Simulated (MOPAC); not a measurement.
# PM6-D3H4 run of CH6Cl2Si2 (SMILES [SiH3]C[SiH](Cl)Cl)

What is the adiabatic ionisation energy of CH6Cl2Si2 at PM6-D3H4? 

Program for the calculation: MOPAC 23.2.5.

5 further runs of the same task are left out: 1 that didn't finish, 4 set aside as unsound or not needed.

### Step 1. The system as given

CH6Cl2Si2 has 11 atoms, charge 0, and is taken as a singlet. SMILES: `[SiH3]C[SiH](Cl)Cl`. All atoms were displaced at random from a relaxed shape. The run starts from this shape.

Bond lengths: Si1–C2 1.897 Å, C2–Si3 1.817 Å, Si3–Cl4 2.050 Å, Si3–Cl5 2.055 Å, Si1–H6 1.494 Å, Si1–H7 1.482 Å, Si1–H8 1.493 Å, C2–H9 1.093 Å, C2–H10 1.107 Å, Si3–H11 1.485 Å. Some angles: Si1–C2–Si3 114.9°, C2–Si3–Cl4 109.8°, C2–Si3–Cl5 110.6°, Cl4–Si3–Cl5 108.6°, Si1–C2–H9 108.3°, Si1–C2–H10 108.4°, Si3–C2–H9 108.8°, Si3–C2–H10 110.4°, C2–Si1–H6 109.1°, C2–Si1–H7 109.5°.

### Step 2. A structure relaxation at PM6-D3H4

File run.mop:

```
PM6-D3H4 GNORM=0.01 PRECISE CHARGE=0 DISP GRADIENTS CYCLES=300 AUX(PRECISION=9) THREADS=1
PM6-D3H4 optimise

Si    -1.327446     0.743038     0.596868
C      0.507513     0.540100     0.160943
Si     0.916055    -0.984682    -0.739466
Cl     0.270190    -2.612986     0.326018
Cl     2.946297    -1.142237    -1.013500
H     -1.580256     2.157927     1.003806
H     -2.154745     0.446739    -0.596476
H     -1.728488    -0.175085     1.703876
H      0.814951     1.398579    -0.442410
H      1.097855     0.607596     1.094946
H      0.298315    -1.062052    -2.088191
```

Run with:

```
$ mopac run.mop
```

run.out:

```text
MOPAC v23.2.5
PM6-D3H4 CALCULATION RESULTS
[...]
 *  GNORM      - EXIT WHEN GRADIENT NORM DROPS BELOW 0.010
[...]
           Empirical Formula: C H6 Si2 Cl2  =    11 atoms
      MOLECULAR POINT GROUP   :   C1
[...]
 CYCLE:     1 TIME:   0.023 TIME LEFT:  2.00D  GRAD.:    43.986 HEAT: -91.95514
[...]
 CYCLE:    75 TIME:   0.008 TIME LEFT:  2.00D  GRAD.:     0.004 HEAT: -93.61782
[...]
     SCF FIELD WAS ACHIEVED
[...]
                              SUM =        -93.61782 KCAL/MOL = FINAL HEAT OF FORMATION
          TOTAL ENERGY            =       -862.31754 EV
          ELECTRONIC ENERGY       =      -2754.51976 EV
          CORE-CORE REPULSION     =       1892.20222 EV
          COSMO AREA              =        164.02 SQUARE ANGSTROMS
          COSMO VOLUME            =        167.41 CUBIC ANGSTROMS
          GRADIENT NORM           =          0.00393          =       0.00118 PER ATOM
          IONIZATION POTENTIAL    =         10.612077 EV
          HOMO LUMO ENERGIES (EV) =        -10.612 -0.308
          NO. OF FILLED LEVELS    =         16
          MOLECULAR WEIGHT        =        145.1354         POINT GROUP:  C1
[...]
                             CARTESIAN COORDINATES
   1   Si       -1.326093373     0.828834383     0.537057493
   2    C        0.474949295     0.488320880     0.203280874
   3   Si        0.892020774    -1.047264479    -0.693525733
   4   Cl        0.372047811    -2.708124018     0.371968883
   5   Cl        2.901576923    -1.060426548    -1.075173608
   6    H       -1.452649595     2.149755643     1.200461016
   7    H       -2.111059104     0.873583442    -0.721301373
   8    H       -1.915102118    -0.195646664     1.433568156
   9    H        0.877109659     1.339388890    -0.431982148
  10    H        1.009416205     0.487951882     1.200839256
  11    H        0.233184328    -1.146080331    -1.985720598
           Empirical Formula: C H6 Si2 Cl2  =    11 atoms
[...]
              NET ATOMIC CHARGES AND DIPOLE CONTRIBUTIONS
  ATOM NO.   TYPE          CHARGE      No. of ELECS.   s-Pop       p-Pop       d-Pop
    1         Si           0.262369        3.7376     1.19308     1.94099     0.60356
    2          C          -0.882416        4.8824     1.09700     3.78542
    3         Si           0.521873        3.4781     1.10232     1.50305     0.87275
    4         Cl          -0.186305        7.1863     1.99296     5.19113     0.00221
    5         Cl          -0.198979        7.1990     1.99304     5.20370     0.00224
    6          H          -0.005991        1.0060     1.00599
    7          H          -0.006488        1.0065     1.00649
    8          H          -0.002845        1.0028     1.00285
    9          H           0.238041        0.7620     0.76196
   10          H           0.236928        0.7631     0.76307
   11          H           0.023813        0.9762     0.97619
 DIPOLE           X         Y         Z       TOTAL
 POINT-CHG.    -2.242     1.656    -0.615     2.854
 HYBRID         1.726     0.128     0.711     1.871
 SUM           -0.516     1.784     0.096     1.860
[...]
 * JOB ENDED NORMALLY *
[...]
```

It took 1.4 s on 1 thread of Arm Neoverse N1, shared host.

Step by step:

```
step  energy from the first frame kept (eV)  largest force (eV/Å)
   0                                 0.0000                1.1037
   3                                -0.0576                0.1459
   6                                -0.0626                0.1636
   9                                -0.0650                0.0882
  12                                -0.0668                0.0484
  15                                -0.0679                0.0313
  18                                -0.0687                0.0273
  21                                -0.0694                0.0250
  24                                -0.0698                0.0215
  27                                -0.0700                0.0081
  30                                -0.0701                0.0120
  33                                -0.0702                0.0087
  36                                -0.0705                0.0183
  39                                -0.0709                0.0192
  42                                -0.0712                0.0344
  45                                -0.0714                0.0110
  48                                -0.0715                0.0139
  51                                -0.0716                0.0124
  54                                -0.0716                0.0073
  57                                -0.0717                0.0057
  60                                -0.0719                0.0102
  63                                -0.0720                0.0094
  66                                -0.0721                0.0091
  69                                -0.0721                0.0028
  72                                -0.0721                0.0009
  74                                -0.0721                0.0001
```

After the run. Bond lengths: Si1–C2 1.863 Å, C2–Si3 1.827 Å, Si3–Cl4 2.041 Å, Si3–Cl5 2.046 Å, Si1–H6 1.484 Å, Si1–H7 1.484 Å, Si1–H8 1.483 Å, C2–H9 1.136 Å, C2–H10 1.132 Å, Si3–H11 1.454 Å. Some angles: Si1–C2–Si3 117.5°, C2–Si3–Cl4 111.7°, C2–Si3–Cl5 108.7°, Cl4–Si3–Cl5 110.0°, Si1–C2–H9 107.8°, Si1–C2–H10 107.4°, Si3–C2–H9 105.9°, Si3–C2–H10 108.9°, C2–Si1–H6 109.0°, C2–Si1–H7 111.4°.

### Step 3. The doublet cation: a structure relaxation at PM6-D3H4

File calc.mop:

```
CHARGE=1 DOUBLET CYCLES=300 DISP UHF GNORM=0.05 PM6-D3H4 AUX(PRECISION=9) THREADS=1
job CH6Cl2Si2

Si    -1.326093 1     0.828834 1     0.537057 1
C      0.474949 1     0.488321 1     0.203281 1
Si     0.892021 1    -1.047264 1    -0.693526 1
Cl     0.372048 1    -2.708124 1     0.371969 1
Cl     2.901577 1    -1.060427 1    -1.075174 1
H     -1.452650 1     2.149756 1     1.200461 1
H     -2.111059 1     0.873583 1    -0.721301 1
H     -1.915102 1    -0.195647 1     1.433568 1
H      0.877110 1     1.339389 1    -0.431982 1
H      1.009416 1     0.487952 1     1.200839 1
H      0.233184 1    -1.146080 1    -1.985721 1
```

Run with:

```
$ mopac calc.mop
```

calc.out, cut to the lines that bear on the results:

```text
MOPAC v23.2.5
PM6-D3H4 CALCULATION RESULTS
[...]
 *  GNORM      - EXIT WHEN GRADIENT NORM DROPS BELOW 0.050
[...]
           Empirical Formula: C H6 Si2 Cl2  =    11 atoms
      MOLECULAR POINT GROUP   :   C1
[...]
 CYCLE:     1 TIME:   0.078 TIME LEFT:  2.00D  GRAD.:   109.405 HEAT:  141.0350
[...]
 CYCLE:    87 TIME:   0.016 TIME LEFT:  2.00D  GRAD.:     0.044 HEAT:  123.8400
[...]
     SCF FIELD WAS ACHIEVED
[...]
                              SUM =        123.84002 KCAL/MOL = FINAL HEAT OF FORMATION
          TOTAL ENERGY            =       -852.89731 EV
          ELECTRONIC ENERGY       =      -2785.92786 EV
          CORE-CORE REPULSION     =       1933.03055 EV
          COSMO AREA              =        160.22 SQUARE ANGSTROMS
          COSMO VOLUME            =        163.86 CUBIC ANGSTROMS
          GRADIENT NORM           =          0.04373          =       0.01319 PER ATOM
          IONIZATION POTENTIAL    =         15.312344 EV
          ALPHA SOMO LUMO (EV)    =        -15.312 -4.885
          BETA  SOMO LUMO (EV)    =        -15.339 -7.709
          NO. OF ALPHA ELECTRONS  =         16
          NO. OF BETA  ELECTRONS  =         15
          MOLECULAR WEIGHT        =        145.1354         POINT GROUP:  C1
[...]
                             CARTESIAN COORDINATES
[...]
              NET ATOMIC CHARGES AND DIPOLE CONTRIBUTIONS
  ATOM NO.   TYPE          CHARGE      No. of ELECS.   s-Pop       p-Pop       d-Pop
    1         Si           0.634113        3.3659     1.17515     1.67542     0.51532
    2          C          -0.639500        4.6395     1.19548     3.44402
    3         Si           0.702489        3.2975     1.05601     1.38777     0.85373
    4         Cl          -0.079897        7.0799     1.99385     5.08338     0.00267
    5         Cl          -0.068004        7.0680     1.99382     5.07111     0.00307
    6          H          -0.006417        1.0064     1.00642
    7          H          -0.019319        1.0193     1.01932
    8          H          -0.024243        1.0242     1.02424
    9          H           0.249146        0.7509     0.75085
   10          H           0.245224        0.7548     0.75478
   11          H           0.006410        0.9936     0.99359
 DIPOLE           X         Y         Z       TOTAL
 POINT-CHG.    -4.577     4.336     0.132     6.306
[...]
                    (S**2)  =    0.756026
[...]
 * JOB ENDED NORMALLY *
[...]
```

It took 1.9 s on 1 thread of Arm Neoverse N1, shared host.

The path in brief:

```csv
step,energy from the first frame kept (eV),largest force (eV/Å)
0,0.0000,2.9134
4,-0.3901,0.8234
8,-0.5300,0.6113
12,-0.6306,0.2121
16,-0.6505,0.1112
20,-0.6586,0.1453
24,-0.6693,0.0436
28,-0.6712,0.0259
32,-0.6740,0.0508
36,-0.6821,0.1281
40,-0.7047,0.2946
44,-0.7361,0.0875
48,-0.7422,0.0480
52,-0.7440,0.0572
56,-0.7450,0.0137
60,-0.7452,0.0317
64,-0.7454,0.0099
68,-0.7455,0.0078
72,-0.7456,0.0052
76,-0.7455,0.0136
80,-0.7455,0.0122
84,-0.7456,0.0035
86,-0.7456,0.0009
```

After the run. Bond lengths: Si1–C2 1.960 Å, C2–Si3 1.930 Å, Si3–Cl4 1.998 Å, Si3–Cl5 2.008 Å, Si1–H6 1.482 Å, Si1–H7 1.474 Å, Si1–H8 1.483 Å, C2–H9 1.130 Å, C2–H10 1.127 Å, Si3–H11 1.450 Å. Some angles: Si1–C2–Si3 90.7°, C2–Si3–Cl4 112.7°, C2–Si3–Cl5 90.7°, Cl4–Si3–Cl5 116.8°, Si1–C2–H9 101.8°, Si1–C2–H10 126.9°, Si3–C2–H9 128.0°, Si3–C2–H10 104.9°, C2–Si1–H6 92.4°, C2–Si1–H7 109.2°.

### Step 4. Outcome

At PM6-D3H4:

| quantity | value |
| --- | --- |
| run 1, PM6-D3H4: total energy at the end | -31.68959 Eh |
| run 1, PM6-D3H4: dipole moment | 1.86 D |
| run 1, PM6-D3H4: HOMO energy | -10.61 eV |
| run 1, PM6-D3H4: LUMO energy | -0.31 eV |
| run 1, PM6-D3H4: HOMO–LUMO gap | 10.30 eV |
| run 1, PM6-D3H4: dispersion energy | -5.53 kJ/mol |
| run 1, PM6-D3H4: heat of formation | -93.6 kcal/mol |
| doublet cation: total energy at the end | -31.34340 Eh |
| doublet cation: HOMO energy (over α and β) | -15.31 eV |
| doublet cation: LUMO energy (over α and β) | -7.71 eV |
| doublet cation: dispersion energy | -5.29 kJ/mol |
| doublet cation: heat of formation | 123.8 kcal/mol |
| doublet cation: ⟨S²⟩ | 0.756 |
| adiabatic ionisation energy (to the doublet cation, no zero-point term) | 9.430 eV |

The adiabatic ionisation energy (to the doublet cation, no zero-point term) is 9.43 eV (910 kJ/mol). The optimisation (run 1, PM6-D3H4) took 74 steps and changed the energy by -0.072 eV. The optimisation (doublet cation) took 86 steps and changed the energy by -0.746 eV.
